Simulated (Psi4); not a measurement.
**BClF2 (chlorodifluoroborane) at wB97M-V/pcseg-0 (sweep point 1)**

Aim: the vertical singlet–triplet gap of BClF2 (chlorodifluoroborane) at wB97M-V/pcseg-0 (sweep point 1), from 2 runs. Input form: a Python script.

The results are computed with Psi4 1.11.

### 1 Starting point

The species is BClF2 (4 atoms), meant as a singlet with charge 0. As SMILES, `FB(F)Cl`. Geometry: relaxed at PBE0-D4/def2-TZVP.

Bond lengths: F1–B2 1.310 Å, B2–F3 1.310 Å, B2–Cl4 1.740 Å. Angles: F1–B2–F3 119.0°, F1–B2–Cl4 120.5°, F3–B2–Cl4 120.5°.

### 2 The energy at wB97M-V/pcseg-0 (sweep point 1)

Contents of job.py:

```python
import psi4

psi4.set_memory('1600 MB')
psi4.set_num_threads(1)
psi4.set_output_file('psi4.out', False)

m = psi4.geometry("""
0 1
F     -0.173700    -1.254300    -0.546300
B     -0.067100    -0.041300    -0.062000
F     -1.011600     0.830100    -0.317700
Cl     1.307900     0.405300     0.905700
units angstrom
symmetry c1
""")

options = {'basis': 'pcseg-0', 'puream': True, 'scf_type': 'pk', 'dft_radial_points': 99, 'dft_spherical_points': 590}
psi4.set_options(options)

energy_value = psi4.energy('WB97M-V')
print(f'WB97M-V energy: {energy_value:.10f} Eh')
```

Started as:

```console
$ python job.py
```

psi4.out:

```text
[...]
  Running in c1 symmetry.
[...]
  Nuclear repulsion =  142.136300753478139
[...]
  Multiplicity = 1
[...]
  Nalpha       = 20
  Nbeta        = 20
[...]
    Number of basis functions: 40
[...]
   @RKS iter   1:  -683.54608355999392   -3.74662e-01   1.09772e-02 ADIIS/DIIS
[...]
   @RKS iter   8:  -683.61886942008141   -4.30362e-09   2.60609e-07 DIIS
[...]
    Orbital Energies [Eh]
    ---------------------
    Doubly Occupied:
       1A   -101.851702     2A    -24.970248     3A    -24.970148
       4A     -9.554544     5A     -7.394511     6A     -7.387153
       7A     -7.385686     8A     -7.103751     9A     -1.417062
      10A     -1.386600    11A     -0.999383    12A     -0.716486
      13A     -0.679418    14A     -0.647242    15A     -0.646013
      16A     -0.573003    17A     -0.564852    18A     -0.526223
      19A     -0.466271    20A     -0.454917
[...]
  @RKS Final Energy:  -683.61886942008141
   => Energetics <=
    Nuclear Repulsion Energy =            142.1363007534781389
    One-Electron Energy =               -1227.0547791225349101
    Two-Electron Energy =                 441.1904912211147689
    DFT Exchange-Correlation Energy =     -40.0573567812575959
    Empirical Dispersion Energy =           0.0000000000000000
    VV10 Nonlocal Energy =                  0.1664745091182766
    Total Energy =                       -683.6188694200812961
[...]
 Multipole Moments:
 ------------------------------------------------------------------------------------
     Multipole            Electronic (a.u.)      Nuclear  (a.u.)        Total (a.u.)
 ------------------------------------------------------------------------------------
 L = 1.  Multiply by 2.5417464519 to convert [e a0] to [Debye]
 Dipole X            :         -1.0590998            0.9901965           -0.0689033
 Dipole Y            :         -0.3437378            0.3216348           -0.0221030
 Dipole Z            :         -0.7451923            0.6969061           -0.0482861
 Magnitude           :                                                    0.0869929
[...]
```

Standard output:

```text
WB97M-V energy: -683.6188694201 Eh
```

Wall time 25 s (1 thread of AMD EPYC 7R43 (Zen 3), shared host); peak memory 0.71 GiB.

### 3 The triplet, same level

Contents of bclf2.py:

```python
import psi4

psi4.set_memory(1600000000)
psi4.set_num_threads(1)
psi4.set_output_file('psi4.out', False)

molecule = psi4.geometry("""
0 3
F     -0.173700    -1.254300    -0.546300
B     -0.067100    -0.041300    -0.062000
F     -1.011600     0.830100    -0.317700
Cl     1.307900     0.405300     0.905700
symmetry c1
""")

options = {'basis': 'pcseg-0', 'reference': 'uks', 'puream': True, 'scf_type': 'pk', 'dft_radial_points': 99, 'dft_spherical_points': 590, 'maxiter': 150}
psi4.set_options(options)

E = psi4.energy('wb97m-v')
print('E =', round(E, 9))
```

Started as:

```console
$ python bclf2.py
```

psi4.out:

```text
[...]
  Running in c1 symmetry.
[...]
  Nuclear repulsion =  142.136300753478139
[...]
  Multiplicity = 3
[...]
  Nalpha       = 21
  Nbeta        = 19
[...]
    Number of basis functions: 40
[...]
   @UKS iter   1:  -683.20972330921825   -3.83022e-02   1.17052e-02 DIIS/ADIIS
[...]
   @UKS iter  11:  -683.29576496614879   -2.54782e-08   7.33302e-07 DIIS
[...]
   @S^2 Observed:                2.003289210E+00
[...]
    Orbital Energies [Eh]
    ---------------------
    Alpha Occupied:
       1A   -101.975361     2A    -24.920257     3A    -24.920178
       4A     -9.675168     5A     -7.523912     6A     -7.509761
       7A     -7.503138     8A     -6.983012     9A     -1.365409
      10A     -1.338289    11A     -1.088986    12A     -0.689715
      13A     -0.649900    14A     -0.645327    15A     -0.611296
      16A     -0.576355    17A     -0.546201    18A     -0.542684
      19A     -0.539623    20A     -0.521929    21A     -0.145813
    Alpha Virtual:
      22A      0.130850    23A      0.285724    24A      0.316131
      25A      0.403136    26A      0.523471    27A      0.651499
[...]
  @UKS Final Energy:  -683.29576496614879
   => Energetics <=
    Nuclear Repulsion Energy =            142.1363007534781389
    One-Electron Energy =               -1226.3434498863803128
    Two-Electron Energy =                 440.7815386606861807
    DFT Exchange-Correlation Energy =     -40.0361695097845782
    Empirical Dispersion Energy =           0.0000000000000000
    VV10 Nonlocal Energy =                  0.1660150158519161
    Total Energy =                       -683.2957649661486812
[...]
 Multipole Moments:
 ------------------------------------------------------------------------------------
     Multipole            Electronic (a.u.)      Nuclear  (a.u.)        Total (a.u.)
 ------------------------------------------------------------------------------------
 L = 1.  Multiply by 2.5417464519 to convert [e a0] to [Debye]
 Dipole X            :          0.1519053            0.9901965            1.1421018
 Dipole Y            :          0.0494287            0.3216348            0.3710635
 Dipole Z            :          0.1065211            0.6969061            0.8034272
 Magnitude           :                                                    1.4448460
[...]
```

The script printed:

```text
E = -683.295764966
```

Run time: 36 s. Hardware: 1 thread of AMD EPYC 7R43 (Zen 3), shared host; peak memory 0.71 GiB.

### 4 Results

At wB97M-V/pcseg-0 (sweep point 1):

```
                                        quantity          value
                           singlet: total energy  -683.61887 Eh
                          singlet: dipole moment         0.22 D
                            singlet: HOMO energy      -12.38 eV
                            singlet: LUMO energy        2.00 eV
                          singlet: HOMO–LUMO gap       14.38 eV
                           triplet: total energy  -683.29576 Eh
                          triplet: dipole moment         3.67 D
     triplet: HOMO energy (highest over α and β)       -3.97 eV
                                   triplet: ⟨S²⟩          2.003
vertical energy of the triplet above the singlet       8.792 eV
```

At this shape the triplet lies 8.79 eV (203 kcal/mol) above the singlet.
